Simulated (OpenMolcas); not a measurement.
# doublet [As4]+: levels of theory compared

We compute a comparison of 6 runs (U-r2SCAN/cc-pVDZ, UM06-2X/cc-pVDZ, UM06-L/cc-pVDZ, UPBE0/cc-pVDZ, USVWN5/cc-pVDZ, ROMP2/cc-pVDZ) of doublet [As4]+. 

The calculation is run with OpenMolcas 26.06.

1 further run of the same task is left out (it didn't finish).

## (1) The molecule

The species is [As4]+ (4 atoms), meant as a doublet with charge +1. As SMILES of the parent species, `[As]12[As]3[As]1[As]23`. The coordinates come from a PBE0-D4/def2-TZVP relaxation. That shape belongs to the parent species and isn't relaxed for this state.

Bond lengths: As1–As2 2.424 Å, As1–As3 2.424 Å, As2–As3 2.424 Å, As1–As4 2.424 Å, As2–As4 2.424 Å, As3–As4 2.424 Å. Some angles: As1–As2–As3 60.0°, As1–As2–As4 60.0°, As3–As2–As4 60.0°, As2–As1–As3 60.0°, As2–As1–As4 60.0°, As3–As1–As4 60.0°, As1–As3–As2 60.0°, As1–As3–As4 60.0°, As2–As3–As4 60.0°, As1–As4–As2 60.0°.

## (2) A single-point energy at U-r2SCAN/cc-pVDZ (run 1)

The input, mol.input:

```
&gateway
baslib=$CurrDir
basisset
As.cc-pVDZ....
As1 0.408230 -1.037610 0.980150 angstrom
As2 -0.244980 1.281220 0.708840 angstrom
As3 -1.243230 -0.430680 -0.687660 angstrom
As4 1.079970 0.187070 -1.001320 angstrom
End of Basis
&seward
gridinput
Grid=UltraFine
End of Grid
&scf
uhf
charge=1
spin=2
ksdft=2
1.0 MGGA_X_R2SCAN
1.0 MGGA_C_R2SCAN
thresholds=1e-10 1e-07 1e-07 1e-05
prorbitals=1
```

The basis set cc-pVDZ is read from a file made from the Basis Set Exchange's data (not shown).

The run is started by

```sh
export MOLCAS_MEM=1860
pymolcas mol.input > mol.log
```

Standard output:

```text
--- Start Module: gateway ---
[...]
--- Stop Module: gateway /rc=_RC_ALL_IS_WELL_ ---
--- Start Module: seward ---
[...]
      Basis functions          108
--- Stop Module: seward /rc=_RC_ALL_IS_WELL_ ---
[...]
--- Start Module: scf ---
[...]
       Convergence after  33 Iterations
[...]
::    Total KS-DFT energy                           -8943.1364204560
[...]
      Total spin, S                                     0.5032972156
[...]
      Dipole Moment (debye):
      Origin of the operator (angstrom)=   -0.0000    0.0000    0.0000
                   X=  7.3135E-06               Y=  1.0885E-05               Z= -4.1010E-05           Total=  4.3055E-05
      Center of Charge (angstrom)
[...]
--- Stop Module: scf /rc=_RC_ALL_IS_WELL_ ---
[...]
```

It took 2.5 min on 1 thread of AMD EPYC 7R43 (Zen 3), shared host; peak memory 0.62 GiB.

## (3) A single-point energy at UM06-2X/cc-pVDZ (run 2)

The input, mol.input:

```
* As4 Kohn-Sham DFT

&GATEWAY
  BasLib
  $CurrDir
  Coord
  4
  bohr
  As     0.77144290    -1.96079872     1.85221506
  As    -0.46294511     2.42115491     1.33951347
  As    -2.34936421    -0.81386725    -1.29948907
  As     2.04084752     0.35351107    -1.89222056
  Basis
  cc-pVDZ
  Group
  NoSym

&SEWARD
  GridInput
  Grid=UltraFine
  End of Grid

&SCF
  UHF
  Charge
  1
  Spin
  2
  KSDFT
  M062X
  Thresholds
  1e-10 1e-07 1e-07 1e-05
  PrOrbitals
  1 2
```

The basis set cc-pVDZ is read from a file made from the Basis Set Exchange's data (not shown).

The run is started by

```sh
export MOLCAS_MEM=1860
pymolcas mol.input > mol.log
```

Standard output:

```text
--- Start Module: gateway ---
[...]
--- Stop Module: gateway /rc=_RC_ALL_IS_WELL_ ---
--- Start Module: seward ---
[...]
      Basis functions          108
--- Stop Module: seward /rc=_RC_ALL_IS_WELL_ ---
[...]
--- Start Module: scf ---
[...]
       Convergence after  47 Iterations
[...]
::    Total KS-DFT energy                           -8943.2361804271
[...]
      Total spin, S                                     0.5077699125
[...]
      Total electronic charge=  131.000000
      Total            charge=    1.000000
[...]
      Dipole Moment (debye):
      Origin of the operator (angstrom)=   -0.0000    0.0000    0.0000
                   X= -4.7456E-05               Y=  7.9486E-05               Z= -3.1243E-05           Total=  9.7705E-05
      Center of Charge (angstrom)
[...]
--- Stop Module: scf /rc=_RC_ALL_IS_WELL_ ---
[...]
```

It took 4.2 min on 1 thread of AMD EPYC 7R43 (Zen 3), shared host; peak memory 0.62 GiB.

Run 3 isn't shown in full; the table further down has it.

## (4) The energy at UPBE0/cc-pVDZ (run 4)

The input, calc.input:

```
* As4 Kohn-Sham DFT
>>> EXPORT MOLCAS_PRINT=2

&GATEWAY
  BasLib=$CurrDir
  Coord
  4
  angstrom
  As       0.408230      -1.037610       0.980150
  As      -0.244980       1.281220       0.708840
  As      -1.243230      -0.430680      -0.687660
  As       1.079970       0.187070      -1.001320
  Basis=cc-pVDZ
  Group=NoSym

&SEWARD
  GridInput
  Grid=UltraFine
  End of Grid

&SCF
  UHF
  Charge=1
  Spin=2
  KSDFT=PBE0
  Thresholds=1e-10 1e-07 1e-07 1e-05
  PrOrbitals=1 1
```

The basis set cc-pVDZ is read from a file made from the Basis Set Exchange's data (not shown).

The run is started by

```sh
export MOLCAS_MEM=1860
pymolcas calc.input > calc.log
```

Standard output:

```text
--- Start Module: gateway ---
[...]
--- Stop Module: gateway /rc=_RC_ALL_IS_WELL_ ---
--- Start Module: seward ---
[...]
      Basis functions          108
--- Stop Module: seward /rc=_RC_ALL_IS_WELL_ ---
[...]
--- Start Module: scf ---
[...]
       Convergence after  47 Iterations
[...]
::    Total KS-DFT energy                           -8942.0955174751
[...]
      Total spin, S                                     0.5027589196
[...]
      Total electronic charge=  131.000000
      Total            charge=    1.000000
[...]
      Dipole Moment (debye):
      Origin of the operator (angstrom)=   -0.0000    0.0000    0.0000
                   X=  2.2062E-06               Y= -4.4139E-06               Z= -7.7610E-07           Total=  4.9952E-06
      Center of Charge (angstrom)
[...]
--- Stop Module: scf /rc=_RC_ALL_IS_WELL_ ---
[...]
```

It took 3.3 min on 1 thread of AMD EPYC 7R43 (Zen 3), shared host; peak memory 0.62 GiB.

Run 5 isn't shown in full; the table further down has it.

## (5) The energy at ROMP2/cc-pVDZ (run 6)

The input, coord.xyz:

```xyz
4

As     0.408230    -1.037610     0.980150
As    -0.244980     1.281220     0.708840
As    -1.243230    -0.430680    -0.687660
As     1.079970     0.187070    -1.001320
```

The input, calc.input:

```
&GATEWAY
 BASLIB=$CurrDir
 COORD=coord.xyz
 BASIS=cc-pVDZ
 GROUP=NoSym

&SEWARD

&SCF
 UHF
 CHARGE=1
 SPIN=2
 THRESHOLDS=1e-10 1e-07 1e-07 1e-05
 PRORBITALS=1 1

&RASSCF
 FILEORB=$Project.UnaOrb
 SPIN=2
 NACTEL=1 0 0
 INACTIVE=65
 RAS2=1
 OUTORBITALS=Canonical
 ORBLISTING=Few

&CASPT2
 IPEA=0.0
 FROZEN=36
```

The basis set cc-pVDZ is read from a file made from the Basis Set Exchange's data (not shown).

The run is started by

```sh
export MOLCAS_MEM=1860
pymolcas calc.input > calc.log
```

Standard output:

```text
--- Start Module: gateway ---
[...]
--- Stop Module: gateway /rc=_RC_ALL_IS_WELL_ ---
[...]
      Basis functions          108
[...]
       Convergence after 133 Iterations
[...]
::    Total SCF energy                              -8936.4592025872
[...]
      Total spin, S                                     0.5158056177
[...]
--- Start Module: rasscf ---
[...]
      Number of active orbitals                  1
[...]
      Spin quantum number                      0.5
[...]
      Active orbitals                            1
[...]
      Number of CSFs                             1
[...]
      Number of root(s) required                 1
[...]
      Convergence after 12 iterations
[...]
      printout of CI-coefficients larger than  0.05 for root  1
      energy=   -8936.454701
      conf/sym  1     Coeff  Weight
             1  u   1.00000 1.00000
      Natural orbitals and occupation numbers for root  1
      sym 1:   1.000000
      ************************************************************************************************************************
      *                                                    Final results                                                     *
[...]
::    RASSCF root number  1 Total energy:  -8936.45470105
[...]
      Total electronic charge=  131.000000
      Total            charge=    1.000000
[...]
      Dipole Moment (debye):
      Origin of the operator (angstrom)=   -0.0000    0.0000    0.0000
                   X= -1.4575E-05               Y=  1.0221E-05               Z=  4.1850E-07           Total=  1.7807E-05
      Center of Charge (angstrom)
[...]
--- Stop Module: rasscf /rc=_RC_ALL_IS_WELL_ ---
[...]
--- Start Module: caspt2 ---
[...]
 ###    WARNING: User changed nr of frozen orbitals.                         ###
 ###############################################################################
[...]
      E2 (Variational):          -0.4878721598
      Total energy:           -8936.9425732133
[...]
      Reference weight:           0.76729
[...]
::    CASPT2 Root  1     Total energy:  -8936.94257321
[...]
--- Stop Module: caspt2 /rc=_RC_ALL_IS_WELL_ ---
[...]
```

Wall time 3.5 min (1 thread of AMD EPYC 7R43 (Zen 3), shared host); peak memory 0.62 GiB.

## (6) Overview of the runs

```csv
run,level,integration grid,frozen core orbitals,energy (Eh),HOMO energy (eV),LUMO energy (eV),⟨S²⟩,wall time
1,U-r2SCAN/cc-pVDZ,UltraFine,–,-8943.136420,-11.88,-11.58,0.757,2.5 min
2,UM06-2X/cc-pVDZ,UltraFine,–,-8943.236180,-13.63,-10.02,0.766,4.2 min
3,UM06-L/cc-pVDZ,UltraFine,–,-8942.916240,-11.57,-11.51,0.752,3.5 min
4,UPBE0/cc-pVDZ,UltraFine,–,-8942.095517,-12.53,-10.87,0.756,3.3 min
5,USVWN5/cc-pVDZ,UltraFine,–,-8930.116036,-11.83,-11.72,0.751,2.3 min
6,ROMP2/cc-pVDZ,–,36,-8936.942573,–,–,–,3.5 min
```

## (7) Outcome

| quantity | value |
| --- | --- |
| run 6: total energy | -8936.94257 Eh |

**Reading.** Totals of different functionals can't be ranked against each other. All runs together took 19 min, the longest 4.2 min.
